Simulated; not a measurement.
# Li: properties of a relaxed candidate, part 2 of 3

This session takes a relaxed cell of Li and sets out to compute bands, density of states and charges, tighten the relaxation and test it by its phonons.

DFT PBE, scalar-relativistic, plane waves, PAW.

## 5. Relaxing to 0.001 eV/Å, on the response runs' mesh and smearing

Input file input.yaml:

```yaml
crystal:
  lattice:
    - [-2.8318129371, 2.8318129371, 3.9887653247]
    - [2.8318129371, -2.8318129371, 3.9887653247]
    - [2.8318129371, 2.8318129371, -3.9887653247]
  atoms:
    - { symbol: Li, position: [0.0, 0.0, 0.0] }
    - { symbol: Li, position: [0.75, 0.25, 0.5] }
    - { symbol: Li, position: [0.375, 0.625, 0.75] }
    - { symbol: Li, position: [0.375, 0.125, 0.75] }
    - { symbol: Li, position: [0.375, 0.625, 0.25] }
    - { symbol: Li, position: [0.875, 0.625, 0.25] }
basis:
  ecutwfc: 420
kpoints:
  mp_grid: { grid: [10, 10, 10] }
hamiltonian:
  xc: pbe
scf:
  occupations: { method: fermi_dirac, width: 0.15 }
output:
  forces: true
  stress: true
  eigenvalues: true
relax:
  adjacent_minimum: "off"
  f_tol: 0.001
  max_steps: 60
  cell: { stress_tol: 0.01 }
```

Launch:

```
dft run input.yaml --threads 1 --pin off --max-ram 2560MiB --backend cpu --events-out ev --progress --plain --runs-dir out
```

Standard output:

```text
Warning: RAYON_NUM_THREADS=1 ignored (pool sized by the plan → 1); use --threads N
Engine: dft, aarch64-unknown-linux-gnu
Pseudopotentials: kind: paw
Pseudopotential: Li, paw, valence charge 3, recommended cutoff 420 eV (normal), Li.paw
Functional definition: PBE
  parameter kappa = 0.804
  parameter beta = 0.06672455060314922
  exchange = pbe_x(kappa = kappa, mu = beta*pi^2/3)
  correlation = pbe_c(beta = beta)
Crystal: 6 atoms, lattice volume = 127.946 Å³
Basis set: ecut = 420 eV, 2493 PW (Γ), exchange–correlation on 80×80×80 points (8 copies of the dense FFT grid, shifted against one another)
Bands: 15, of which v1, the nominal top of the filled ones, is band 9 counted from 1 (8 counted from 0)
Symmetry: 16 space group operations
Space group: I41/amd (ITA 141), of the structure as read, at distance tolerance 5.0e-5 Å
k-points: 102 of 1000
Non-local potential: Li, projectors of the file, l = 0: 3, l = 1: 2, l = 2: 1
PAW form: soft (Blöchl's): semilocal exchange-correlation on the pseudo side does not see the compensation charge
PAW one-centre angular grid: Li, 110 points (default); XC on 64 Gauss nodes
Initial density: superposition of atomic densities (neutral atoms: chi_scale 0, normalization atom), corrected by the library's trained network
Initial wavefunctions: pseudopotential atomic-orbital guess
Functional: x = pbe(κ = 0.804, μ = 0.2195149727645171), c = pbe(β = 0.06672455060314922)
SCF iter   1: F=—  HF=-1227.930892 eV  |F-HF|=—  |Δ(HF+E_count)|=         —  Δρ=5.08e-4  dr2=7.74e-4  ethr=1.77e-3  ⟨swp⟩=4.3  Hψ=7311  notcnv=0
preconditioner: auto → Kerker (q_TF=auto, 1.968 Å⁻¹)  [metal: Δε(μ)=0.008 eV  Ē_g=3.842 eV  σ=0.150 eV  W_gap=0.01  n_scr=14 (ndim 8)  ℏωp=8.0 eV  f_vac=0.000  D(μ)=2.75/eV (n_scr^D=14)]
SCF iter   2: F=—  HF=-1227.930371 eV  |F-HF|=—  |Δ(HF+E_count)|=   5.20e-4  Δρ=3.28e-4  dr2=3.20e-4  ethr=4.30e-6  ⟨swp⟩=1.0  Hψ=2346  notcnv=0
SCF iter   3: F=—  HF=-1227.930350 eV  |F-HF|=—  |Δ(HF+E_count)|=   2.17e-5  Δρ=3.05e-5  dr2=1.27e-6  ethr=1.78e-6  ⟨swp⟩=1.7  Hψ=1685  notcnv=0
SCF iter   4: F=—  HF=-1227.930358 eV  |F-HF|=—  |Δ(HF+E_count)|=   8.11e-6  Δρ=1.17e-5  dr2=1.07e-7  ethr=7.08e-9  ⟨swp⟩=2.8  Hψ=2815  notcnv=0
iter 5 did not close the SCF: its close was put off for the readings that it lacked (scf_convergence_deferred on its scf_iter line)
SCF iter   5: F=-1227.930358 eV  HF=-1227.930358 eV  |F-HF|=9.34e-9  |Δ(HF+E_count)|=   9.89e-8  Δρ=2.31e-6  dr2=9.69e-9  ethr=5.96e-10  ⟨swp⟩=2.0  Hψ=2454  notcnv=0
SCF iter   6: F=-1227.930358 eV  HF=-1227.930358 eV  |F-HF|=2.64e-10  |Δ(HF+E_count)|=   6.02e-9  Δρ=4.38e-7  dr2=6.41e-10  ethr=5.38e-11  ⟨swp⟩=2.0  Hψ=4602  notcnv=0
SCF 1 converged in 6 iterations: F = -1227.930358 eV  dr2 = 6.41e-10
relax step   1: F+E_penalty+E_count = -1227.93035796 eV  Δ(F+E_penalty+E_count) = +0.000e0 eV  max|allowed force component| = 1.084e-18 eV/Å  Δτ_max = 0.0000 Å  P = +0.053 GPa  Ω = 127.946 Å³  (6 SCF iters, dr2 threshold 1.00e-7 eV, accepted)
Crystal: 6 atoms, lattice volume = 128.257 Å³
Basis set: ecut = 420 eV, 2525 PW (Γ), exchange–correlation on 80×80×80 points (8 copies of the dense FFT grid, shifted against one another)
Initial density: handed on by an earlier stage of this run
Initial wavefunctions: those handed on with the density
iter 1 solved again at ethr=2.23e-9 eV; its pass at ethr=3.10e-3 eV (dr2=4.02e-7 eV) is discarded
SCF iter   1: F=—  HF=-1227.930441 eV  |F-HF|=—  |Δ(HF+E_count)|=         —  Δρ=1.46e-5  dr2=3.46e-7  ethr=2.23e-9  ⟨swp⟩=2.0  Hψ=9982  notcnv=0
preconditioner: auto → Kerker (q_TF=auto, 1.967 Å⁻¹)  [metal: Δε(μ)=0.048 eV  Ē_g=3.837 eV  σ=0.150 eV  W_gap=0.08  n_scr=14 (ndim 8)  ℏωp=8.0 eV  f_vac=0.000  D(μ)=2.76/eV (n_scr^D=14)]
SCF iter   2: F=—  HF=-1227.930450 eV  |F-HF|=—  |Δ(HF+E_count)|=   8.13e-6  Δρ=9.77e-6  dr2=1.72e-7  ethr=1.92e-9  ⟨swp⟩=2.0  Hψ=1851  notcnv=0
SCF iter   3: F=-1227.930449 eV  HF=-1227.930449 eV  |F-HF|=6.01e-9  |Δ(HF+E_count)|=   1.19e-7  Δρ=1.11e-6  dr2=1.92e-9  ethr=9.63e-11  ⟨swp⟩=2.1  Hψ=5455  notcnv=0
SCF 2 converged in 3 iterations: F = -1227.930449 eV  dr2 = 1.92e-9
relax step   2: F+E_penalty+E_count = -1227.93044944 eV  Δ(F+E_penalty+E_count) = -9.148e-5 eV  max|allowed force component| = 2.458e-18 eV/Å  Δτ_max = 0.0000 Å  P = +0.022 GPa  Ω = 128.257 Å³  energy of the carried Pulay correction = -1.933e-6 eV  (3 SCF iters, dr2 threshold 1.73e-8 eV, accepted)
Crystal: 6 atoms, lattice volume = 128.520 Å³
Basis set: ecut = 420 eV, 2549 PW (Γ), exchange–correlation on 80×80×80 points (8 copies of the dense FFT grid, shifted against one another)
iter 1 solved again at ethr=2.82e-9 eV; its pass at ethr=3.10e-3 eV (dr2=5.07e-7 eV) is discarded
SCF iter   1: F=—  HF=-1227.930477 eV  |F-HF|=—  |Δ(HF+E_count)|=         —  Δρ=1.57e-5  dr2=4.11e-7  ethr=2.82e-9  ⟨swp⟩=2.0  Hψ=9968  notcnv=0
preconditioner: auto → Kerker (q_TF=auto, 1.966 Å⁻¹)  [metal: Δε(μ)=0.053 eV  Ē_g=3.833 eV  σ=0.150 eV  W_gap=0.09  n_scr=14 (ndim 8)  ℏωp=8.0 eV  f_vac=0.000  D(μ)=2.76/eV (n_scr^D=14)]
SCF iter   2: F=—  HF=-1227.930485 eV  |F-HF|=—  |Δ(HF+E_count)|=   8.49e-6  Δρ=1.07e-5  dr2=2.08e-7  ethr=2.28e-9  ⟨swp⟩=1.5  Hψ=1714  notcnv=0
SCF iter   3: F=-1227.930485 eV  HF=-1227.930485 eV  |F-HF|=6.08e-9  |Δ(HF+E_count)|=   2.63e-8  Δρ=1.18e-6  dr2=2.15e-9  ethr=2.81e-11  ⟨swp⟩=2.3  Hψ=5513  notcnv=0
SCF 3 converged in 3 iterations: F = -1227.930485 eV  dr2 = 2.15e-9
relax step   3: F+E_penalty+E_count = -1227.93048500 eV  Δ(F+E_penalty+E_count) = -3.556e-5 eV  max|allowed force component| = 7.951e-19 eV/Å  Δτ_max = 0.0000 Å  P = -0.004 GPa  Ω = 128.520 Å³  energy of the carried Pulay correction = -3.564e-6 eV  (3 SCF iters, dr2 threshold 5.05e-9 eV, accepted)
Crystal: 6 atoms, lattice volume = 128.522 Å³
Basis set: ecut = 420 eV, 2565 PW (Γ), exchange–correlation on 80×80×80 points (8 copies of the dense FFT grid, shifted against one another)
iter 1 solved again at ethr=3.31e-10 eV; its pass at ethr=3.10e-3 eV (dr2=5.96e-8 eV) is discarded
SCF iter   1: F=—  HF=-1227.930481 eV  |F-HF|=—  |Δ(HF+E_count)|=         —  Δρ=5.00e-6  dr2=4.36e-8  ethr=3.31e-10  ⟨swp⟩=2.0  Hψ=9974  notcnv=0
preconditioner: auto → Kerker (q_TF=auto, 1.966 Å⁻¹)  [metal: Δε(μ)=0.055 eV  Ē_g=3.833 eV  σ=0.150 eV  W_gap=0.09  n_scr=14 (ndim 8)  ℏωp=8.0 eV  f_vac=0.000  D(μ)=2.76/eV (n_scr^D=14)]
SCF iter   2: F=—  HF=-1227.930489 eV  |F-HF|=—  |Δ(HF+E_count)|=   8.68e-6  Δρ=3.39e-6  dr2=1.93e-8  ethr=2.42e-10  ⟨swp⟩=2.3  Hψ=2586  notcnv=0
SCF iter   3: F=—  HF=-1227.930489 eV  |F-HF|=—  |Δ(HF+E_count)|=   8.03e-9  Δρ=8.30e-7  dr2=1.31e-9  ethr=1.07e-10  ⟨swp⟩=1.1  Hψ=1559  notcnv=0
SCF iter   4: F=—  HF=-1227.930489 eV  |F-HF|=—  |Δ(HF+E_count)|=  4.74e-10  Δρ=2.07e-7  dr2=1.56e-10  ethr=7.29e-12  ⟨swp⟩=1.7  Hψ=1710  notcnv=0
SCF iter   5: F=—  HF=-1227.930489 eV  |F-HF|=—  |Δ(HF+E_count)|=  1.21e-11  Δρ=7.17e-8  dr2=2.32e-11  ethr=1.00e-12  ⟨swp⟩=1.0  Hψ=1530  notcnv=0
SCF iter   6: F=-1227.930489 eV  HF=-1227.930489 eV  |F-HF|=1.59e-12  |Δ(HF+E_count)|=  3.41e-12  Δρ=2.05e-8  dr2=2.18e-12  ethr=1.00e-12  ⟨swp⟩=3.0  Hψ=4937  notcnv=0
SCF 4 converged in 6 iterations: F = -1227.930489 eV  dr2 = 2.18e-12
relax step   4: F+E_penalty+E_count = -1227.93048932 eV  Δ(F+E_penalty+E_count) = -4.323e-6 eV  max|allowed force component| = 1.446e-18 eV/Å  Δτ_max = 0.0000 Å  P = -0.004 GPa  Ω = 128.522 Å³  energy of the carried Pulay correction = -3.572e-6 eV  (6 SCF iters, accepted)
Crystal: 6 atoms, lattice volume = 128.489 Å³
iter 1 solved again at ethr=2.72e-10 eV; its pass at ethr=3.10e-3 eV (dr2=4.89e-8 eV) is discarded
SCF iter   1: F=—  HF=-1227.930483 eV  |F-HF|=—  |Δ(HF+E_count)|=         —  Δρ=4.39e-6  dr2=3.51e-8  ethr=2.72e-10  ⟨swp⟩=2.0  Hψ=9964  notcnv=0
preconditioner: auto → Kerker (q_TF=auto, 1.966 Å⁻¹)  [metal: Δε(μ)=0.057 eV  Ē_g=3.834 eV  σ=0.150 eV  W_gap=0.09  n_scr=14 (ndim 8)  ℏωp=8.0 eV  f_vac=0.000  D(μ)=2.76/eV (n_scr^D=14)]
SCF iter   2: F=—  HF=-1227.930491 eV  |F-HF|=—  |Δ(HF+E_count)|=   8.66e-6  Δρ=2.94e-6  dr2=1.41e-8  ethr=1.95e-10  ⟨swp⟩=2.0  Hψ=2504  notcnv=0
SCF iter   3: F=—  HF=-1227.930491 eV  |F-HF|=—  |Δ(HF+E_count)|=   5.33e-9  Δρ=7.74e-7  dr2=1.20e-9  ethr=7.86e-11  ⟨swp⟩=1.5  Hψ=1713  notcnv=0
SCF iter   4: F=—  HF=-1227.930491 eV  |F-HF|=—  |Δ(HF+E_count)|=  3.66e-10  Δρ=1.96e-7  dr2=1.34e-10  ethr=6.64e-12  ⟨swp⟩=1.7  Hψ=1767  notcnv=0
SCF iter   5: F=—  HF=-1227.930491 eV  |F-HF|=—  |Δ(HF+E_count)|=  2.05e-12  Δρ=7.54e-8  dr2=2.54e-11  ethr=1.00e-12  ⟨swp⟩=1.0  Hψ=1530  notcnv=0
SCF iter   6: F=-1227.930491 eV  HF=-1227.930491 eV  |F-HF|=6.82e-13  |Δ(HF+E_count)|=  4.09e-12  Δρ=1.77e-8  dr2=1.66e-12  ethr=1.00e-12  ⟨swp⟩=3.0  Hψ=5313  notcnv=0
SCF 5 converged in 6 iterations: F = -1227.930491 eV  dr2 = 1.66e-12
relax step   5: F+E_penalty+E_count = -1227.93049136 eV  Δ(F+E_penalty+E_count) = -2.036e-6 eV  max|allowed force component| = 9.035e-19 eV/Å  Δτ_max = 0.0000 Å  P = -0.001 GPa  Ω = 128.489 Å³  energy of the carried Pulay correction = -3.364e-6 eV  (6 SCF iters, accepted)
Initial wavefunctions: pseudopotential atomic-orbital guess (no wavefunctions were taken with the density)
iter 1 solved again at ethr=1.30e-9 eV; its pass at ethr=3.10e-3 eV (dr2=2.33e-7 eV) is discarded
SCF iter   1: F=—  HF=-1227.930473 eV  |F-HF|=—  |Δ(HF+E_count)|=         —  Δρ=4.28e-5  dr2=5.52e-8  ethr=1.30e-9  ⟨swp⟩=3.2  Hψ=11794  notcnv=0
SCF iter   2: F=—  HF=-1227.930491 eV  |F-HF|=—  |Δ(HF+E_count)|=   1.85e-5  Δρ=2.16e-5  dr2=1.24e-8  ethr=3.07e-10  ⟨swp⟩=2.0  Hψ=2501  notcnv=0
SCF iter   3: F=—  HF=-1227.930494 eV  |F-HF|=—  |Δ(HF+E_count)|=   3.42e-6  Δρ=1.69e-6  dr2=1.88e-10  ethr=6.86e-11  ⟨swp⟩=2.0  Hψ=2492  notcnv=0
SCF iter   4: F=—  HF=-1227.930494 eV  |F-HF|=—  |Δ(HF+E_count)|=   2.09e-8  Δρ=9.20e-8  dr2=2.87e-11  ethr=1.05e-12  ⟨swp⟩=3.0  Hψ=2964  notcnv=0
SCF iter   5: F=—  HF=-1227.930494 eV  |F-HF|=—  |Δ(HF+E_count)|=  1.36e-12  Δρ=2.81e-8  dr2=3.27e-12  ethr=1.00e-12  ⟨swp⟩=1.0  Hψ=1530  notcnv=0
SCF iter   6: F=-1227.930494 eV  HF=-1227.930494 eV  |F-HF|=2.27e-13  |Δ(HF+E_count)|=    0.00e0  Δρ=5.07e-9  dr2=3.98e-14  ethr=1.00e-12  ⟨swp⟩=4.1  Hψ=4405  notcnv=0
SCF 6 converged in 6 iterations: F = -1227.930494 eV  dr2 = 3.98e-14
relax step   6: F+E_penalty+E_count = -1227.93049450 eV  Δ(F+E_penalty+E_count) = -3.144e-6 eV  max|allowed force component| = 9.396e-19 eV/Å  Δτ_max = 0.0000 Å  P = -0.001 GPa  Ω = 128.489 Å³  stress off target by 8.06e-4 GPa  SCF on the basis re-selected at this cell (its energy is not comparable with the rows above)  (6 SCF iters)
basis re-selected at this cell: Δ(F+E_penalty+E_count) = -3.144e-6 eV, ΔP = -0.000 GPa vs the last step (what re-selecting the basis moved, of the pressure what is left beyond the Pulay correction that the steps carried, after the strain that the cell walked since its last selection, with what the two solves' SCF thresholds leave and, on support functions, any second-order correction that the steps lacked; it is no measure of the basis error at this ecutwfc). This SCF's stress stands 8.06e-4 GPa from its target on what of the cell is left free (relax.cell.stress_tol is 1.00e-2 GPa) and its largest allowed force component is 9.40e-19 eV/Å (relax.f_tol is 1.00e-3 eV/Å): within both
SCF converged after 6 iterations
Free energy (F): -1227.930494 eV
Harris-Foulkes:  -1227.930494 eV  (|F-HF|=2.27e-13)
Internal energy: -1227.724273 eV  (E = F + TS)
E sigma→0 (E₀):  -1227.827384 eV
Entropy (-TS):   -0.206222 eV (-34.370 meV/atom)
Fermi energy:    0.841098 eV
--- Per-component energies (eV) ---
  E_band       = -551.903281
  E_kinetic    = 126.829856
  E_local      = -811.832696  (includes V_loc(G=0)·N_el)
  E_nonlocal   = -199.482040
  E_hartree    = 242.781593
  E_xc         = -59.983898
  E_vxc        = -77.205778  (∫ρ·V_xc dr)
  E_paw        = -126.049281  (= ΣΔE_a)
  E_vpaw       = -75.775901  (= ΣTr[D̂ρ^β])
  E_aug_tail   = 0.000093  (compensation charges beyond the density's cutoff)
  E_ewald      = -399.987899
  E_smearing   = -0.206222  (= −TS)
  E_closure    = 0.000000  (closes the sum)
  Σ components = -1227.930494   (vs F -1227.930494, Δ=0.00e0)
--- Forces (eV/Å), atoms counted from 1 ---
  atom   1  Li     0.00000000     0.00000000     0.00000000
  atom   2  Li    -0.00000000     0.00000000     0.00000000
  atom   3  Li     0.00000000     0.00000000    -0.00000000
  atom   4  Li    -0.00000000     0.00000000     0.00000000
  atom   5  Li    -0.00000000     0.00000000    -0.00000000
  atom   6  Li     0.00000000    -0.00000000     0.00000000
  max |Σ_I F_I| component: 2.17e-18 eV/Å
--- Stress (GPa, compression-positive) ---
       -0.000806       0.000000       0.000000
        0.000000      -0.000806      -0.000000
        0.000000       0.000000      -0.000795
  P = ⅓ Tr σ = -0.0008 GPa (-0.008 kbar)
--- Band table (eV; the first three rows and the last of 102) ---
  k-point 0: bands = ["-45.8583", "-45.8556", "-45.7051", "-45.6770", "-45.6770", "-45.6770", "-2.6410", "1.2941", "1.9673", "1.9673", "1.9673", "3.5019", "3.5019", "3.5019", "4.3380"]
  k-point 1: bands = ["-45.8582", "-45.8557", "-45.7044", "-45.6777", "-45.6770", "-45.6770", "-2.5703", "1.2305", "1.7200", "1.7200", "1.8733", "2.9818", "3.9034", "3.9034", "4.4294"]
  k-point 2: bands = ["-45.8580", "-45.8559", "-45.7025", "-45.6797", "-45.6770", "-45.6770", "-2.3581", "1.0649", "1.3116", "1.3116", "1.6568", "2.0185", "4.7036", "4.7671", "4.7671"]
  k-point 101: bands = ["-45.8569", "-45.8569", "-45.6911", "-45.6911", "-45.6770", "-45.6770", "-0.8725", "-0.8725", "0.6991", "0.6991", "1.1189", "1.1189", "6.3911", "6.3911", "6.6137"]
--- Relaxed structure (5 steps of the walk, 5 accepted, 1 SCFs on fresh bases) ---
  F+E_penalty+E_count = -1227.93049450 eV   max|allowed force component| = 9.396e-19 eV/Å   (the final SCF, on the basis selected at the relaxed cell)
  cell:  # Å, volume = 128.4893 Å³
    - [-2.832027154730742, 2.832027154730742, 4.005087390277826]
    - [2.832027154730742, -2.832027154730742, 4.005087390277826]
    - [2.832027154730742, 2.832027154730742, -4.005087390277826]
  atoms:
    - { symbol: Li, position: [-7.801007117485204e-35, 4.278120699534254e-37, -7.9633380195192e-35] }
    - { symbol: Li, position: [0.7499999999999998, 0.25, 0.4999999999999999] }
    - { symbol: Li, position: [0.3749999999999999, 0.625, 0.7499999999999999] }
    - { symbol: Li, position: [0.3749999999999999, 0.125, 0.7499999999999998] }
    - { symbol: Li, position: [0.3749999999999999, 0.6249999999999999, 0.24999999999999997] }
    - { symbol: Li, position: [0.8749999999999997, 0.6249999999999998, 0.24999999999999994] }
```

Wall time 51 s (1 thread of Arm Neoverse V2, shared host); peak memory 0.45 GiB.

Step by step:

| step | energy from step 1 (eV/cell) | largest force component (eV/Å) | pressure (GPa) | volume (Å³) |
| --- | --- | --- | --- | --- |
| 1 | 0.0000 | 0.0000 | 0.05 | 127.95 |
| 2 | -0.0001 | 0.0000 | 0.02 | 128.26 |
| 3 | -0.0001 | 0.0000 | 0.00 | 128.52 |
| 4 | -0.0001 | 0.0000 | 0.00 | 128.52 |
| 5 | -0.0001 | 0.0000 | 0.00 | 128.49 |
| 6 | -0.0001 | 0.0000 | 0.00 | 128.49 |

Step 1 is the start. Step 6 repeats the geometry before it on a plane-wave basis chosen anew for that cell, so its energy need not be comparable with the rows above.

Lengths and angles in the start's conventional setting:

|  | before | after | change |
| --- | --- | --- | --- |
| a (Å) | 5.664 | 5.664 | 0.0 % |
| b (Å) | 5.664 | 5.664 | 0.0 % |
| c (Å) | 7.978 | 8.010 | +0.4 % |
| volume (Å³/atom) | 21.32 | 21.41 | +0.4 % |
| shortest distance (Å) | 2.826 | 2.832 | +0.2 % |
| space group (0.01 Å) | I4_1/amd | Fd-3m | changed |

(Part 2 of 3 ends here.)
